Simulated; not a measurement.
**MnGa2N2O2 (stack of thin films): how the settings move a single-point run**

Question: which choices in the input matter for MnGa2N2O2 (stack of thin films)?

Computed with an electronic-structure code (reference: DFT r2SCAN, plane waves, PAW, scalar-relativistic, collinear spin, unless a step's input says otherwise).

## Step 1: The starting structure

It takes space group P1 (No. 1, triclinic). Conventional cell: a = 3.260 Å, b = 3.261 Å, c = 8.474 Å, α = 88.03°, β = 88.02°, γ = 60.12°. Around Ga (site symmetry 1) lie 3 N at 1.76 to 2.27 Å. Around Ga (site symmetry 1) lie 4 N at 1.67 to 2.16 Å. N (site symmetry 1) is surrounded by 1 O at 1.73 Å and 3 Ga at 1.82 to 2.16 Å. N (site symmetry 1) has 4 Ga at 1.67 to 2.27 Å as nearest neighbours. Mn (site symmetry 1) has 5 O at 1.97 to 2.07 Å as nearest neighbours. O (site symmetry 1) has 1 N at 1.73 Å and 3 Mn at 1.97 to 2.07 Å as nearest neighbours. Around O (site symmetry 1) lie 2 Mn at 1.97 to 1.98 Å.

Structure file:

```
CELL_PARAMETERS angstrom
3.26022 -0.00404 0.05634
1.63361 -2.82824 -0.00032
0.14505 0.08470 8.47212
ATOMIC_POSITIONS crystal
Ga 0.36157 0.49489 0.48327
Ga 0.94913 0.17130 0.18684
N 0.29416 0.56211 0.11295
N 0.92002 0.23025 0.38379
Mn 0.87341 0.25574 0.82988
O 0.20502 0.60795 0.91163
O 0.50868 0.00686 0.72683
```

## Step 2: Reference

input.yaml reads:

```yaml
crystal:
  lattice:
    - [3.260223, -0.004044, 0.056338]
    - [1.633613, -2.828241, -0.000321]
    - [0.145048, 0.084696, 8.472117]
  atoms:
    - { symbol: Ga, position: [0.361566, 0.494889, 0.483266] }
    - { symbol: Ga, position: [0.949134, 0.171299, 0.186844] }
    - { symbol: "N", position: [0.294159, 0.562112, 0.112953] }
    - { symbol: "N", position: [0.920021, 0.230254, 0.383795] }
    - { symbol: Mn, position: [0.87341, 0.255739, 0.829877], spin: 3.6 }
    - { symbol: O, position: [0.205019, 0.607952, 0.911634] }
    - { symbol: O, position: [0.508677, 0.00686, 0.726834] }
kpoints:
  mp_grid: { grid: [6, 6, 2], shift: [0.5, 0.0, 0.5] }
magnetization:
  spin_polarized: true
scf:
  occupations: { method: gaussian, width: 0.0155 }
hamiltonian:
  pseudopotentials: { kind: paw }
  xc: r2scan
basis:
  ecutwfc: 500
output:
  forces: true
  stress: true
  eigenvalues: true
```

Launch:

```console
dft run input.yaml --threads 1 --pin off --max-ram 2560MiB --backend cpu --events-out ev --progress --plain --runs-dir out
```

The log of the run, cut to the lines that bear on the results:

```text
Warning: RAYON_NUM_THREADS=1 ignored (pool sized by the plan → 1); use --threads N
[...]
Pseudopotentials: kind: paw
Pseudopotential: Ga, paw, valence charge 13, recommended cutoff 500 eV (meta_gga), Ga.paw
Pseudopotential: N, paw, valence charge 5, recommended cutoff 500 eV (meta_gga), N.paw
Pseudopotential: Mn, paw, valence charge 15, recommended cutoff 500 eV (meta_gga), Mn.paw
Pseudopotential: O, paw, valence charge 6, recommended cutoff 500 eV (meta_gga), O.paw
Functional definition: r2SCAN
[...]
Crystal: 7 atoms, lattice volume = 78.032 Å³
Basis set: ecut = 500 eV, 1963 PW (Γ), exchange–correlation on 96×96×256 points (64 copies of the dense FFT grid, shifted against one another)
Bands: 41, of which v1, the nominal top of the filled ones, is band 32 counted from 1 (31 counted from 0)
Symmetry: 1 space group operations
Space group: P1 (ITA 1), of the structure as read, at distance tolerance 4.3e-5 Å
Magnetic group: BNS 1.1 (UNI 1), of the structure as read, at distance tolerance 4.3e-5 Å
k-points: 36 of 72 (time reversal used)
[...]
Starting moments: Σ|m| = 3.6 μB on 1 of 7 sites
[...]
SCF iter   1: F=—  HF=-13392.632713 eV  |F-HF|=—  |Δ(HF+E_count)|=         —  Δρ=9.46e-2 (↑9.46e-2 ↓7.19e-2)  dr2=3.39e1  dr2_τ=3.27e-1  dr2_m=6.26e-1  M=3.609 μB ∫|m|=4.105 μB  β_m=1.00  ethr=3.10e-3  ⟨swp⟩=6.1  Hψ=10711  notcnv=0
[...]
spin=Collinear: Kerker preconditioning applied to the charge; magnetization (m = ρ↑ − ρ↓) channel mixes plain (no charge-response kernel on spin).
[...]
SCF iter  20: F=-13388.637935 eV  HF=-13388.637935 eV  |F-HF|=1.24e-9  |Δ(HF+E_count)|=   1.02e-7  Δρ=3.72e-6 (↑3.72e-6 ↓3.66e-6)  dr2=3.50e-8  dr2_τ=3.09e-10  dr2_m=1.42e-9  M=4.552 μB ∫|m|=4.676 μB  ethr=1.59e-10  ⟨swp⟩=9.9  Hψ=13620  notcnv=0
[...]
this state was not tested for a lower state beside it, because the mixer in use, unlike msr1, does not test its closes by its own steps (another_mixer; see scf.mixing.algorithm and scf.lower_state_search)
SCF converged after 20 iterations
Magnetization: 4.5516 μB (33.7758 up, 29.2242 down)
Absolute magnetization: 4.6793 μB (∫|ρ↑−ρ↓|, with the PAW one-centre terms)
Spin contamination: 0.1078 ħ² per cell (⟨S²⟩ above its minimum at these occupations)
[...]
Free energy (F): -13388.637935 eV
[...]
E sigma→0 (E₀):  -13388.637833 eV
Entropy (-TS):   -0.000204 eV (-0.029 meV/atom)
Fermi energy:    11.364601 eV
[...]
--- Forces (eV/Å), atoms counted from 1 ---
  atom   1  Ga    -3.24301302    -1.36561216     1.58395444
  atom   2  Ga     0.61103926    -1.67224399    -5.43736445
  atom   3  N     -0.61664534     2.10777496    -0.85151699
  atom   4  N      3.05547945     1.22343006     6.19759724
  atom   5  Mn     0.39634847    -0.91901237    -1.41894305
  atom   6  O     -0.19672206     0.19262501     3.19780038
  atom   7  O     -0.00647912     0.43299924    -3.27165947
[...]
--- Stress (GPa, compression-positive) ---
       -0.341569       5.416360      -6.546217
        5.416372       4.990730     -10.719750
       -6.546225     -10.719748      27.262599
  P = ⅓ Tr σ = 10.6373 GPa (106.373 kbar)
--- Band table (eV; the first three rows and the last of 72) ---
[...]
```

Run time: 3.3 min. Hardware: 1 thread of an x86-64 CPU, shared host; peak memory 0.72 GiB.

## Step 3: Changing settings: hubbard.sites [{species: Mn, l: d, u_eff: 3.0}], hubbard.double_counting fll

Changes to input.yaml since step 2:

```diff
@@ -22,2 +22,3 @@
   xc: r2scan
+  hubbard: { sites: [{ species: Mn, l: d, u_eff: 3.0 }], double_counting: fll }
 basis:
```

Launch:

```console
dft run input.yaml --threads 1 --pin off --max-ram 2560MiB --backend cpu --events-out ev --progress --plain --runs-dir out
```

The log of the run:

```text
Warning: RAYON_NUM_THREADS=1 ignored (pool sized by the plan → 1); use --threads N
Ga: projections on atomic orbitals take those of the free atom [Ar] 3d10 4s2 4p1, of charge +0.00 (hamiltonian.pseudopotentials.projection_atoms); the dataset's partial waves leave at most 1.1e-6 of an orbital's norm unspanned inside its sphere
N: projections on atomic orbitals take those of the free atom [He] 2s2 2p3, of charge +0.00 (hamiltonian.pseudopotentials.projection_atoms); the dataset's partial waves leave at most 9.3e-9 of an orbital's norm unspanned inside its sphere
Mn: projections on atomic orbitals take those of the free atom [Ne] 3s2 3p6 3d5 4s2, of charge +0.00 (hamiltonian.pseudopotentials.projection_atoms); the dataset's partial waves leave at most 9.0e-7 of an orbital's norm unspanned inside its sphere
O: projections on atomic orbitals take those of the free atom [He] 2s2 2p4, of charge +0.00 (hamiltonian.pseudopotentials.projection_atoms); the dataset's partial waves leave at most 1.9e-8 of an orbital's norm unspanned inside its sphere
Engine: dft, x86_64-unknown-linux-gnu
[... 6 set-up lines as earlier in the session ...]
  parameter k0 = 0.174
  parameter k1 = 0.065
  parameter a1 = 4.9479
  exchange = r2scan_x(k0 = k0, k1 = k1, a1 = a1)
  correlation = r2scan_c
Crystal: 7 atoms, lattice volume = 78.032 Å³
Basis set: ecut = 500 eV, 1963 PW (Γ), exchange–correlation on 96×96×256 points (64 copies of the dense FFT grid, shifted against one another)
Bands: 41, of which v1, the nominal top of the filled ones, is band 32 counted from 1 (31 counted from 0)
[... 2 set-up lines as earlier in the session ...]
Magnetic group: BNS 1.1 (UNI 1), of the structure as read, at distance tolerance 4.3e-5 Å
k-points: 36 of 72 (time reversal used)
Non-local potential: Ga, projectors of the file, l = 0: 2, l = 1: 2, l = 2: 3, l = 3: 1
Non-local potential: N, projectors of the file, l = 0: 2, l = 1: 2, l = 2: 1
Non-local potential: Mn, projectors of the file, l = 0: 3, l = 1: 2, l = 2: 3, l = 3: 1
Non-local potential: O, projectors of the file, l = 0: 2, l = 1: 2, l = 2: 1
PAW form: soft (Blöchl's): semilocal exchange-correlation on the pseudo side does not see the compensation charge
PAW frozen core: Ga, regenerated for the run's functional (the file was generated under x = pbe(κ = 0.804, μ = 0.2195149727645171), c = pbe(β = 0.06672455060314922))
PAW frozen core: N, regenerated for the run's functional (the file was generated under x = pbe(κ = 0.804, μ = 0.2195149727645171), c = pbe(β = 0.06672455060314922))
PAW frozen core: Mn, regenerated for the run's functional (the file was generated under x = pbe(κ = 0.804, μ = 0.2195149727645171), c = pbe(β = 0.06672455060314922))
PAW frozen core: O, regenerated for the run's functional (the file was generated under x = pbe(κ = 0.804, μ = 0.2195149727645171), c = pbe(β = 0.06672455060314922))
PAW one-centre angular grid: Ga, 590 points (default); XC on 160 Gauss nodes
PAW one-centre angular grid: N, 302 points (default); XC on 160 Gauss nodes
PAW one-centre angular grid: Mn, 590 points (default); XC on 160 Gauss nodes
PAW one-centre angular grid: O, 302 points (default); XC on 160 Gauss nodes
Initial density: superposition of atomic densities (chi_scale 0.1, normalization cell, long waves kept whole (reshape's long-wave potential 1.20 eV rms))
Starting moments: Σ|m| = 3.6 μB on 1 of 7 sites
Initial wavefunctions: pseudopotential atomic-orbital guess
Functional: x = r2scan, c = r2scan; τ floored in thin density (d = 2e-4 eV/Å³)
SCF iter   1: F=—  HF=-13391.909862 eV  |F-HF|=—  |Δ(HF+E_count)|=         —  Δρ=1.12e-1 (↑1.12e-1 ↓7.68e-2)  dr2=3.80e1  dr2_τ=3.62e-1  dr2_m=8.26e-1  M=3.864 μB ∫|m|=4.322 μB  β_m=1.00  ethr=3.10e-3  ⟨swp⟩=6.0  Hψ=10821  notcnv=0
preconditioner: auto → Resta (q_TF=auto, 2.633 Å⁻¹)  ε∞=5.0  [insulator: Δε(μ)=0.023 eV  Ē_g=15.596 eV  σ=0.015 eV  W_gap=0.53  n_scr=26 (ndim 8)  ℏωp=31.2 eV  f_vac=0.000  D(μ)=3.34/eV (n_scr^D=36)  ε∞_Penn≈5.0]
spin=Collinear: Resta preconditioning applied to the charge; magnetization (m = ρ↑ − ρ↓) channel mixes plain (no charge-response kernel on spin).
SCF iter   2: F=—  HF=-13387.172730 eV  |F-HF|=—  |Δ(HF+E_count)|=    4.74e0  Δρ=5.49e-2 (↑5.49e-2 ↓3.57e-2)  dr2=3.95e0  dr2_τ=1.82e-1  dr2_m=4.26e-1  M=4.737 μB ∫|m|=4.782 μB  β_m=1.00  ethr=3.10e-3  ⟨swp⟩=3.0  Hψ=6796  notcnv=0  defer=181  κ⁻¹=1.0e0(r=1)
SCF iter   3: F=—  HF=-13386.899004 eV  |F-HF|=—  |Δ(HF+E_count)|=   2.74e-1  Δρ=2.49e-2 (↑2.49e-2 ↓2.48e-2)  dr2=1.49e0  dr2_τ=1.07e-2  dr2_m=5.39e-3  M=4.730 μB ∫|m|=4.820 μB  β_m=1.00  ethr=3.10e-3  ⟨swp⟩=2.2  Hψ=5015  notcnv=0  defer=172  κ⁻¹=2.8e-2(r=2)
SCF iter   4: F=—  HF=-13387.241061 eV  |F-HF|=—  |Δ(HF+E_count)|=   3.42e-1  Δρ=1.20e-2 (↑1.20e-2 ↓1.12e-2)  dr2=3.10e-1  dr2_τ=4.37e-3  dr2_m=3.94e-3  M=4.690 μB ∫|m|=4.829 μB  β_m=0.30  ethr=2.36e-3  ⟨swp⟩=2.5  Hψ=4469  notcnv=0  defer=167  κ⁻¹=1.8e-3(r=3)
SCF iter   5: F=—  HF=-13387.473834 eV  |F-HF|=—  |Δ(HF+E_count)|=   2.33e-1  Δρ=5.13e-3 (↑5.13e-3 ↓4.60e-3)  dr2=5.69e-2  dr2_τ=9.70e-4  dr2_m=3.72e-3  M=4.778 μB ∫|m|=4.889 μB  β_m=1.00  ethr=4.92e-4  ⟨swp⟩=2.9  Hψ=5523  notcnv=0  defer=167  κ⁻¹=6.1e-5(r=4)
SCF iter   6: F=—  HF=-13387.558687 eV  |F-HF|=—  |Δ(HF+E_count)|=   8.49e-2  Δρ=4.32e-3 (↑4.32e-3 ↓2.39e-3)  dr2=2.20e-2  dr2_τ=4.27e-4  dr2_m=2.13e-3  M=4.758 μB ∫|m|=4.900 μB  β_m=0.30  ethr=9.03e-5  ⟨swp⟩=2.6  Hψ=5968  notcnv=0  defer=168  κ⁻¹=6.0e-5(r=5)
SCF iter   7: F=—  HF=-13387.617371 eV  |F-HF|=—  |Δ(HF+E_count)|=   5.87e-2  Δρ=2.35e-3 (↑2.35e-3 ↓1.48e-3)  dr2=6.15e-3  dr2_τ=1.05e-4  dr2_m=7.05e-4  M=4.777 μB ∫|m|=4.918 μB  β_m=1.00  ethr=3.49e-5  ⟨swp⟩=2.0  Hψ=5573  notcnv=0  defer=168  κ⁻¹=1.6e-5(r=6)
SCF iter   8: F=—  HF=-13387.646924 eV  |F-HF|=—  |Δ(HF+E_count)|=   2.96e-2  Δρ=7.12e-4 (↑6.82e-4 ↓7.12e-4)  dr2=3.88e-4  dr2_τ=2.23e-5  dr2_m=2.00e-4  M=4.778 μB ∫|m|=4.930 μB  β_m=1.00  ethr=9.76e-6  ⟨swp⟩=2.0  Hψ=5570  notcnv=0  defer=168  κ⁻¹=1.8e-6(r=7)
SCF iter   9: F=—  HF=-13387.659076 eV  |F-HF|=—  |Δ(HF+E_count)|=   1.22e-2  Δρ=5.47e-4 (↑5.47e-4 ↓3.87e-4)  dr2=2.81e-4  dr2_τ=4.72e-6  dr2_m=6.83e-5  M=4.778 μB ∫|m|=4.935 μB  β_m=1.00  ethr=6.15e-7  ⟨swp⟩=2.0  Hψ=5419  notcnv=0  defer=168  κ⁻¹=8.3e-7(r=8)
SCF iter  10: F=—  HF=-13387.665998 eV  |F-HF|=—  |Δ(HF+E_count)|=   6.92e-3  Δρ=2.38e-4 (↑2.38e-4 ↓1.39e-4)  dr2=7.33e-5  dr2_τ=2.71e-6  dr2_m=1.32e-5  M=4.778 μB ∫|m|=4.938 μB  β_m=1.00  ethr=4.46e-7  ⟨swp⟩=2.2  Hψ=5482  notcnv=0  defer=168  κ⁻¹=2.9e-6(r=8)
SCF iter  11: F=—  HF=-13387.669962 eV  |F-HF|=—  |Δ(HF+E_count)|=   3.96e-3  Δρ=3.13e-4 (↑3.13e-4 ↓1.47e-4)  dr2=6.25e-5  dr2_τ=1.27e-6  dr2_m=2.53e-5  M=4.778 μB ∫|m|=4.940 μB  β_m=1.20  ethr=1.16e-7  ⟨swp⟩=2.0  Hψ=5142  notcnv=0  defer=168
Mixer restart at iter 11: flushing history
spin-set hold released at iteration 11 (site moments contracting): the magnetisation degrees of freedom join the quasi-Newton model from the next iteration; the mixer history was flushed
SCF iter  12: F=—  HF=-13387.671747 eV  |F-HF|=—  |Δ(HF+E_count)|=   1.79e-3  Δρ=1.33e-4 (↑1.33e-4 ↓1.18e-4)  dr2=2.76e-5  dr2_τ=6.67e-7  dr2_m=2.02e-6  M=4.778 μB ∫|m|=4.942 μB  β_m=1.20  ethr=9.93e-8  ⟨swp⟩=2.0  Hψ=5403  notcnv=0  defer=168  κ⁻¹=1.0e0(r=1)
SCF iter  13: F=—  HF=-13387.673884 eV  |F-HF|=—  |Δ(HF+E_count)|=   2.14e-3  Δρ=8.96e-5 (↑8.96e-5 ↓6.18e-5)  dr2=4.09e-6  dr2_τ=1.84e-7  dr2_m=2.31e-6  M=4.778 μB ∫|m|=4.945 μB  β_m=1.20  ethr=4.37e-8  ⟨swp⟩=2.9  Hψ=5662  notcnv=0  defer=168  κ⁻¹=1.8e-1(r=2)
SCF iter  14: F=—  HF=-13387.674153 eV  |F-HF|=—  |Δ(HF+E_count)|=   2.69e-4  Δρ=3.57e-5 (↑3.57e-5 ↓3.21e-5)  dr2=1.87e-6  dr2_τ=4.84e-8  dr2_m=1.14e-7  M=4.778 μB ∫|m|=4.947 μB  β_m=1.20  ethr=6.50e-9  ⟨swp⟩=3.0  Hψ=5507  notcnv=0  defer=168  κ⁻¹=1.7e-2(r=3)
SCF iter  15: F=—  HF=-13387.674166 eV  |F-HF|=—  |Δ(HF+E_count)|=   1.22e-5  Δρ=2.02e-5 (↑2.02e-5 ↓1.74e-5)  dr2=5.60e-7  dr2_τ=1.41e-8  dr2_m=2.97e-8  M=4.778 μB ∫|m|=4.948 μB  β_m=1.20  ethr=2.96e-9  ⟨swp⟩=2.0  Hψ=5056  notcnv=0  defer=168  κ⁻¹=1.9e-3(r=4)
SCF iter  16: F=—  HF=-13387.674168 eV  |F-HF|=—  |Δ(HF+E_count)|=   2.23e-6  Δρ=9.35e-6 (↑9.35e-6 ↓8.86e-6)  dr2=1.29e-7  dr2_τ=3.54e-9  dr2_m=1.16e-8  M=4.778 μB ∫|m|=4.948 μB  β_m=1.20  ethr=8.89e-10  ⟨swp⟩=2.0  Hψ=4919  notcnv=0  defer=168  κ⁻¹=8.1e-4(r=5)
SCF iter  17: F=-13387.674169 eV  HF=-13387.674169 eV  |F-HF|=3.10e-8  |Δ(HF+E_count)|=   6.62e-7  Δρ=3.70e-6 (↑3.56e-6 ↓3.70e-6)  dr2=1.93e-8  dr2_τ=5.05e-10  dr2_m=1.43e-9  M=4.778 μB ∫|m|=4.948 μB  ethr=1.59e-10  ⟨swp⟩=10.9  Hψ=14172  notcnv=0
SCF 1 converged in 17 iterations: F = -13387.674169 eV  dr2 = 1.93e-8
this state was not tested for a lower state beside it, because the mixer in use, unlike msr1, does not test its closes by its own steps (another_mixer; see scf.mixing.algorithm and scf.lower_state_search)
SCF converged after 17 iterations
Magnetization: 4.7778 μB (33.8889 up, 29.1111 down)
Absolute magnetization: 4.9503 μB (∫|ρ↑−ρ↓|, with the PAW one-centre terms)
Spin contamination: 0.0737 ħ² per cell (⟨S²⟩ above its minimum at these occupations)
Per-site moments (μB) at R_I (Å): [(0.0136946718480202, 0.7251152074259487), (0.0031114361280150833, 0.6904965191250665), (0.09440884644547998, 0.7153846379683492), (0.03719218106575238, 0.6904965191250665), (3.8156456222996193, 0.8122901043017263), (0.006652545195806591, 0.7153846379683492), (-0.020666298485358094, 0.8122901043017263)]
Free energy (F): -13387.674169 eV
Harris-Foulkes:  -13387.674169 eV  (|F-HF|=3.10e-8)
Internal energy: -13387.673943 eV  (E = F + TS)
E sigma→0 (E₀):  -13387.674056 eV
Entropy (-TS):   -0.000226 eV (-0.032 meV/atom)
Fermi energy:    11.329869 eV
--- Per-component energies (eV) ---
  E_band       = -378.995687
  E_kinetic    = 1143.021379
  E_local      = -6955.725828  (includes V_loc(G=0)·N_el)
  E_nonlocal   = 1302.053360
  E_hartree    = 3023.826238
  E_xc         = -496.808374
  E_vxc        = -655.463656  (∫ρ·V_xc dr)
  E_hubbard    = 0.824012  (on-site DFT+U / exact-exchange correction)
  E_vhub       = -6.058999  (the Hubbard potential's part of the band-sum identity)
  E_paw        = -5906.770007  (= ΣΔE_a)
  E_vpaw       = -1294.628088  (= ΣTr[D̂ρ^β])
  E_aug_tail   = 0.001928  (compensation charges beyond the density's cutoff)
  E_vtau       = 40.147412  (kinetic-family band-sum trace: ∫τ·v_τ [+ j·A + Jᵃ·Aᵃ] dr)
  E_ewald      = -5496.384459
  E_core_change = -1.712194  (= ΣΔE_core)
  E_smearing   = -0.000226  (= −TS)
  E_closure    = 0.000000  (closes the sum)
  Σ components = -13387.674169   (vs F -13387.674169, Δ=0.00e0)
--- Forces (eV/Å), atoms counted from 1 ---
  atom   1  Ga    -3.24051792    -1.33512103     1.85080969
  atom   2  Ga     0.62022222    -1.65957832    -5.47965146
  atom   3  N     -0.78107267     1.97883867    -1.39264533
  atom   4  N      3.08855923     1.25470324     6.18433106
  atom   5  Mn     0.44969745    -1.28269349    -1.35785540
  atom   6  O     -0.16795682     0.39802400     4.29218374
  atom   7  O      0.03102004     0.64582891    -4.09722339
  max |Σ_I F_I| component: 5.11e-5 eV/Å
--- Stress (GPa, compression-positive) ---
        5.319909       5.698162      -7.242824
        5.698160       8.391027     -11.741478
       -7.242848     -11.741481      25.606474
  P = ⅓ Tr σ = 13.1058 GPa (131.058 kbar)
--- Band table (eV; the first three rows and the last of 72) ---
  k-point 0 ↑: bands = ["-74.0623", "-41.6388", "-41.5178", "-41.4654", "-11.0865", "-8.5538", "-8.1590", "-6.7697", "-5.6426", "-5.5488", "-5.4803", "-5.4118", "-5.3874", "-5.2763", "-5.1159", "-5.0537", "-5.0400", "-3.8984", "2.1428", "3.2124", "3.4690", "4.1466", "5.8523", "6.1765", "6.4016", "6.5996", "7.2285", "7.3699", "7.9814", "8.3405", "8.5994", "8.9279", "10.2751", "10.9647", "11.7269", "12.2814", "13.0811", "14.7940", "17.5284", "18.4713", "18.8067"]
  k-point 1 ↑: bands = ["-74.0623", "-41.6388", "-41.5178", "-41.4654", "-11.0862", "-8.5651", "-8.1460", "-6.7704", "-5.6431", "-5.5489", "-5.4807", "-5.4115", "-5.3876", "-5.2765", "-5.1160", "-5.0526", "-5.0398", "-3.9012", "2.1237", "3.2200", "3.5130", "4.1653", "5.7921", "6.0920", "6.4622", "6.6067", "7.1448", "7.4031", "8.1266", "8.2897", "8.5033", "8.9620", "10.5555", "10.8373", "11.6777", "12.1767", "13.0864", "14.8484", "17.5020", "18.3671", "18.9096"]
  k-point 2 ↑: bands = ["-74.0620", "-41.6383", "-41.5232", "-41.4654", "-11.0139", "-8.5300", "-8.1133", "-6.7541", "-5.6495", "-5.5447", "-5.4782", "-5.4147", "-5.3815", "-5.2508", "-5.0843", "-5.0540", "-5.0141", "-3.8293", "2.2205", "3.1952", "3.5395", "4.2152", "5.6410", "5.8725", "6.2471", "6.5742", "6.8430", "7.4849", "7.6382", "8.0306", "8.4934", "8.6808", "10.4522", "11.0368", "11.6926", "12.4878", "13.4656", "15.2203", "16.7508", "18.1744", "18.5026"]
  k-point 35 ↓: bands = ["-67.8849", "-35.5509", "-35.4379", "-35.3147", "-10.3545", "-8.2242", "-7.7939", "-6.4320", "-5.5261", "-5.4622", "-5.4286", "-5.3609", "-5.3014", "-5.1809", "-5.1301", "-5.0202", "-3.6516", "-3.3423", "2.1428", "2.4288", "3.7658", "4.3905", "4.7861", "5.6877", "6.2527", "6.6172", "6.9167", "7.7518", "8.1280", "11.5956", "12.6185", "14.3740", "15.0665", "15.5114", "15.6515", "15.8804", "16.3190", "16.6924", "17.3546", "18.7295", "19.1461"]
Occupation matrices written to <dir>
```

Run time: 3.2 min. Hardware: 1 thread of an x86-64 CPU, shared host; peak memory 0.8 GiB.

Changing the Hubbard U moves the energy by +137.7 meV/atom, and the pressure goes from 10.6 to 13.1 GPa and the absolute moment goes from 4.68 to 4.95 μB. The U term adds an energy of its own, so the shift says nothing about which run is better. U shifts the shell's levels, filled ones down and empty ones up and enlarges the moments. Cost: 17 SCF cycles against 20.

## Step 4: Changed: mp_grid.shift [0.5, 0.5, 0.5], eigensolver.kind davidson, ecutwfc 600 eV, basis.precision f64

Changes to input.yaml since step 2:

```diff
@@ -14,3 +14,3 @@
 kpoints:
-  mp_grid: { grid: [6, 6, 2], shift: [0.5, 0.0, 0.5] }
+  mp_grid: { grid: [6, 6, 2], shift: [0.5, 0.5, 0.5] }
 magnetization:
@@ -19,2 +19,3 @@
   occupations: { method: gaussian, width: 0.0155 }
+  eigensolver: { kind: davidson }
 hamiltonian:
@@ -23,3 +24,4 @@
 basis:
-  ecutwfc: 500
+  ecutwfc: "600 eV"
+  precision: f64
 output:
```

Launch:

```console
dft run input.yaml --threads 1 --pin off --max-ram 2560MiB --backend cpu --events-out ev --progress --plain --runs-dir out
```

The log of the run, cut to the lines that bear on the results:

```text
Warning: RAYON_NUM_THREADS=1 ignored (pool sized by the plan → 1); use --threads N
[...]
[... 6 set-up lines as earlier in the session ...]
[...]
Crystal: 7 atoms, lattice volume = 78.032 Å³
Basis set: ecut = 600 eV, 2647 PW (Γ), exchange–correlation on 108×108×288 points (64 copies of the dense FFT grid, shifted against one another)
Bands: 41, of which v1, the nominal top of the filled ones, is band 32 counted from 1 (31 counted from 0)
[... 1 set-up line as earlier in the session ...]
[...]
Magnetization: 4.5554 μB (33.7777 up, 29.2223 down)
Absolute magnetization: 4.6812 μB (∫|ρ↑−ρ↓|, with the PAW one-centre terms)
Spin contamination: 0.0965 ħ² per cell (⟨S²⟩ above its minimum at these occupations)
[...]
Free energy (F): -13388.653990 eV
[...]
E sigma→0 (E₀):  -13388.653983 eV
Entropy (-TS):   -0.000014 eV (-0.002 meV/atom)
Fermi energy:    11.400897 eV
[...]
--- Forces (eV/Å), atoms counted from 1 ---
  atom   1  Ga    -3.23925599    -1.37280102     1.57361815
  atom   2  Ga     0.61012223    -1.67026109    -5.44019382
  atom   3  N     -0.62149425     2.11530345    -0.85817896
  atom   4  N      3.06462526     1.22100469     6.21090000
  atom   5  Mn     0.41119365    -0.92338449    -1.42654931
  atom   6  O     -0.21731321     0.21357756     3.20324132
  atom   7  O     -0.00786907     0.41655330    -3.26281599
[...]
--- Stress (GPa, compression-positive) ---
       -0.425715       5.521392      -6.589343
        5.521391       5.034945     -10.649047
       -6.589340     -10.649047      27.264192
  P = ⅓ Tr σ = 10.6245 GPa (106.245 kbar)
--- Band table (eV; the first three rows and the last of 72) ---
[...]
```

Run time: 6.6 min. Hardware: 1 thread of an x86-64 CPU, shared host; peak memory 0.79 GiB.

Changing the k-point mesh, solver, cutoff and arithmetic precision moves the energy by -2.3 meV/atom. More than one kind of setting changed, and this run alone doesn't tell their shares apart. Cost: 22 SCF cycles against 20, 6.6 min against 3.3 min.

[end of part 1 of 2]
